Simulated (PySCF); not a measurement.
# VCl₄−: ligand-field states, part 2 of 2

PySCF 2.14.0. Atoms count from 0. Earlier steps stand in the parts before.

## 5. Ligand-field states: state-averaged CASSCF (bond length × 1.04)

Job settings and geometry (Å):

```
{"job": {"kind": "lf", "basis": {"metal": "x2c-TZVPall", "ligand": "x2c-SVPall"}, "nevpt": true, "reuse": true}, "charge": -1, "metal": "V", "open_shell": "d2"}
V      0.000000     0.000000     0.000000
Cl     1.338991     1.338991     1.338991
Cl    -1.338991    -1.338991     1.338991
Cl    -1.338991     1.338991    -1.338991
Cl     1.338991    -1.338991    -1.338991
```

With the program's defaults for keys left out, this is: state-averaged CASSCF of the metal d shell, SC-NEVPT2 on the averaged canonical orbitals, state-interaction spin-orbit coupling.

Log:

```text
basis functions 120, electrons 92, active (2e, 5o)
start from the orbitals of the previous structure
stage 1: DIIS on the effective Fock matrix, level shift 0.30
cycle   1  E = -2789.4973928340  dE = -2.789e+03  max|g| = 3.600e+00
cycle   2  E = -2791.3528748206  dE = -1.855e+00  max|g| = 3.828e-01
cycle   3  E = -2791.3613890501  dE = -8.514e-03  max|g| = 2.960e-01
cycle   4  E = -2791.4444210582  dE = -8.303e-02  max|g| = 8.853e-02
cycle   5  E = -2791.4375424041  dE =  6.879e-03  max|g| = 8.816e-02
cycle   6  E = -2791.4481623135  dE = -1.062e-02  max|g| = 4.103e-02
cycle   7  E = -2791.4488345722  dE = -6.723e-04  max|g| = 4.990e-02
cycle   8  E = -2791.4475279385  dE =  1.307e-03  max|g| = 6.076e-02
cycle   9  E = -2791.4493536610  dE = -1.826e-03  max|g| = 4.717e-02
cycle  10  E = -2791.4504618135  dE = -1.108e-03  max|g| = 3.007e-02
cycle  11  E = -2791.4495818297  dE =  8.800e-04  max|g| = 4.298e-02
cycle  12  E = -2791.4471717607  dE =  2.410e-03  max|g| = 6.544e-02
cycle  13  E = -2791.4413464584  dE =  5.825e-03  max|g| = 9.900e-02
cycle  14  E = -2791.4258558037  dE =  1.549e-02  max|g| = 1.529e-01
cycle  15  E = -2791.3937023104  dE =  3.215e-02  max|g| = 2.201e-01
stage 2: quasi-Newton rotations from the point of smallest gradient
cycle  17  E = -2791.4511440037  dE = -6.822e-04  max|g| = 1.999e-02
cycle  18  E = -2791.4514958700  dE = -3.519e-04  max|g| = 2.472e-03
cycle  19  E = -2791.4515094779  dE = -1.361e-05  max|g| = 9.904e-04
cycle  20  E = -2791.4515116434  dE = -2.165e-06  max|g| = 1.637e-04
cycle  21  E = -2791.4515117445  dE = -1.012e-07  max|g| = 9.737e-05
cycle  22  E = -2791.4515117551  dE = -1.054e-08  max|g| = 1.122e-05
cycle  23  E = -2791.4515117553  dE = -2.310e-10  max|g| = 3.614e-06
converged average energy = -2791.4515117553

 mult deg   label        CASSCF/cm-1   NEVPT2/cm-1
   3   1   3A2                 0.0           0.0
   3   3   3T2              5176.6        5919.7
   3   3   3T1              8876.7        9999.5
   1   2   1E              13794.5       11816.9
   1   3   1T2             18183.7       17067.5
   3   3   3T1             20234.1       18167.9
   1   1   1A1             21741.0       19549.9
   1   3   1T1             23025.5       21453.0
   1   2   1E              25641.4       24778.3
   1   3   1T2             26838.2       25876.8
   1   1   1A1             51246.9       43929.1

spin-orbit levels / cm-1
      0.00  x3  3A2 1.00
   5867.05  x1  3T2 1.00
   5900.97  x3  3T2 1.00
   5937.11  x2  3T2 0.99
   5958.48  x3  3T2 1.00
   9897.21  x2  3T1 0.99
   9900.55  x3  3T1 1.00
  10132.30  x3  3T1 1.00
  10240.53  x1  3T1 1.00
  11846.68  x2  1E 0.99
  17037.94  x3  1T2 0.96 3T1 0.04
  18006.78  x1  3T1 1.00
  18097.16  x3  3T1 1.00
  18269.98  x2  3T1 1.00
  18310.46  x3  3T1 0.96 1T2 0.04
  19566.84  x1  1A1 1.00
  21468.02  x3  1T1 1.00
  24794.63  x2  1E 1.00
  25892.07  x3  1T2 1.00
  43948.05  x1  1A1 1.00
```

Run time: 5.5 s. Hardware: 1 thread of Arm Neoverse V1, shared host; peak memory 0.31 GiB.

In short:

```
             quantity     value
spin-orbit constant ζ  169 cm⁻¹
```

Powder susceptibility:

```
T (K)  χT (cm³ K/mol)  μ(eff)
    2           0.897    2.68
   20           0.902    2.69
  100           0.924    2.72
  300           0.979    2.80
```

## 6. Ligand-field states: state-averaged CASSCF (bond length × 1.08)

Job settings and geometry (Å):

```
{"job": {"kind": "lf", "basis": {"metal": "x2c-TZVPall", "ligand": "x2c-SVPall"}, "nevpt": true, "reuse": true}, "charge": -1, "metal": "V", "open_shell": "d2"}
V      0.000000     0.000000     0.000000
Cl     1.390490     1.390490     1.390491
Cl    -1.390490    -1.390490     1.390491
Cl    -1.390490     1.390490    -1.390491
Cl     1.390490    -1.390490    -1.390491
```

With the program's defaults for keys left out, this is: state-averaged CASSCF of the metal d shell, SC-NEVPT2 on the averaged canonical orbitals, state-interaction spin-orbit coupling.

Log:

```text
basis functions 120, electrons 92, active (2e, 5o)
start from the orbitals of the previous structure
stage 1: DIIS on the effective Fock matrix, level shift 0.30
cycle   1  E = -2791.1523239547  dE = -2.791e+03  max|g| = 1.065e+00
cycle   2  E = -2791.4256758127  dE = -2.734e-01  max|g| = 1.286e-01
cycle   3  E = -2791.3982693845  dE =  2.741e-02  max|g| = 2.075e-01
cycle   4  E = -2791.4048332844  dE = -6.564e-03  max|g| = 2.066e-01
cycle   5  E = -2791.4406264486  dE = -3.579e-02  max|g| = 4.964e-02
cycle   6  E = -2791.4438226591  dE = -3.196e-03  max|g| = 2.431e-02
cycle   7  E = -2791.4436918939  dE =  1.308e-04  max|g| = 3.215e-02
cycle   8  E = -2791.4449285500  dE = -1.237e-03  max|g| = 1.292e-02
cycle   9  E = -2791.4449099613  dE =  1.859e-05  max|g| = 1.402e-02
cycle  10  E = -2791.4447457527  dE =  1.642e-04  max|g| = 1.595e-02
cycle  11  E = -2791.4445150733  dE =  2.307e-04  max|g| = 1.784e-02
cycle  12  E = -2791.4437324874  dE =  7.826e-04  max|g| = 2.634e-02
cycle  13  E = -2791.4397035222  dE =  4.029e-03  max|g| = 5.575e-02
cycle  14  E = -2791.4302409052  dE =  9.463e-03  max|g| = 9.133e-02
cycle  15  E = -2791.4079807769  dE =  2.226e-02  max|g| = 1.393e-01
stage 2: quasi-Newton rotations from the point of smallest gradient
cycle  17  E = -2791.4450680760  dE = -1.395e-04  max|g| = 9.655e-03
cycle  18  E = -2791.4451480342  dE = -7.996e-05  max|g| = 1.241e-03
cycle  19  E = -2791.4451533446  dE = -5.310e-06  max|g| = 4.668e-04
cycle  20  E = -2791.4451540716  dE = -7.270e-07  max|g| = 1.138e-04
cycle  21  E = -2791.4451541019  dE = -3.023e-08  max|g| = 3.898e-05
cycle  22  E = -2791.4451541048  dE = -2.908e-09  max|g| = 6.696e-06
converged average energy = -2791.4451541048

 mult deg   label        CASSCF/cm-1   NEVPT2/cm-1
   3   1   3A2                 0.0           0.0
   3   3   3T2              4465.7        5214.4
   3   3   3T1              7718.2        8898.7
   1   2   1E              13909.1       11975.5
   1   3   1T2             17567.8       16470.4
   3   3   3T1             19585.6       17471.7
   1   1   1A1             21697.6       19631.2
   1   3   1T1             22709.6       21165.5
   1   2   1E              24798.5       23904.4
   1   3   1T2             25861.1       24917.1
   1   1   1A1             51108.2       43796.2

spin-orbit levels / cm-1
      0.00  x3  3A2 1.00
   5157.93  x1  3T2 1.00
   5195.24  x3  3T2 1.00
   5233.88  x2  3T2 0.99
   5257.03  x3  3T2 1.00
   8797.39  x3  3T1 1.00
   8802.78  x2  3T1 0.99
   9040.31  x3  3T1 1.00
   9153.32  x1  3T1 1.00
  11998.42  x2  1E 0.99
  16435.85  x3  1T2 0.95 3T1 0.05
  17307.69  x1  3T1 1.00
  17400.48  x3  3T1 1.00
  17580.40  x2  3T1 1.00
  17626.41  x3  3T1 0.95 1T2 0.05
  19649.25  x1  1A1 1.00
  21182.45  x3  1T1 1.00
  23922.61  x2  1E 1.00
  24934.32  x3  1T2 1.00
  43817.53  x1  1A1 1.00
```

It took 5.3 s on 1 thread of Arm Neoverse V1, shared host; peak memory 0.31 GiB.

From this job:

```
             quantity     value
spin-orbit constant ζ  174 cm⁻¹
```

Powder susceptibility:

```
T (K)  χT (cm³ K/mol)  μ(eff)
    2           0.878    2.65
   20           0.884    2.66
  100           0.910    2.70
  300           0.976    2.79
```

## 7. The runs side by side

From the NEVPT2 states (cm⁻¹; the spread is that of the fitted one-electron ligand-field levels):

```
step             setting  ground state   next state  orbital spread  Racah B    ζ  μ(eff), 300 K
   2            as given           3A2  3T2 at 6786            5824      719  163           2.80
   3  bond length × 0.92           3A2  3T2 at 9093            7829      691  145           2.81
   4  bond length × 0.96           3A2  3T2 at 7837            6720      705  155           2.81
   5  bond length × 1.04           3A2  3T2 at 5920            5085      733  169           2.80
   6  bond length × 1.08           3A2  3T2 at 5214            4481      746  174           2.79
```

## 8. Summary of results

The summary covers parts 1 to 2.

| quantity | value |
| --- | --- |
| spin-orbit constant ζ (step 2, state-averaged CASSCF) | 163 cm⁻¹ |
| ground multiplicity, μ(eff) at 300 K (step 2, 4 donors at 2.23 Å) | 3, 2.80 μB |
| ground multiplicity, μ(eff) at 300 K (step 3, 4 donors at 2.05 Å) | 3, 2.81 μB |
| ground multiplicity, μ(eff) at 300 K (step 4, 4 donors at 2.14 Å) | 3, 2.81 μB |
| ground multiplicity, μ(eff) at 300 K (step 5, 4 donors at 2.32 Å) | 3, 2.80 μB |
| ground multiplicity, μ(eff) at 300 K (step 6, 4 donors at 2.41 Å) | 3, 2.79 μB |

In words: In step 2, χT goes from 0.91 at 2 K to 0.98 cm³ K/mol at 300 K: nearly flat, so one level governs the whole range. The spread of the ligand-field levels runs from 4481 cm⁻¹ (bond length × 1.08) to 7829 cm⁻¹ (bond length × 0.92); μ(eff) at 300 K: 2.79 to 2.81 μB.
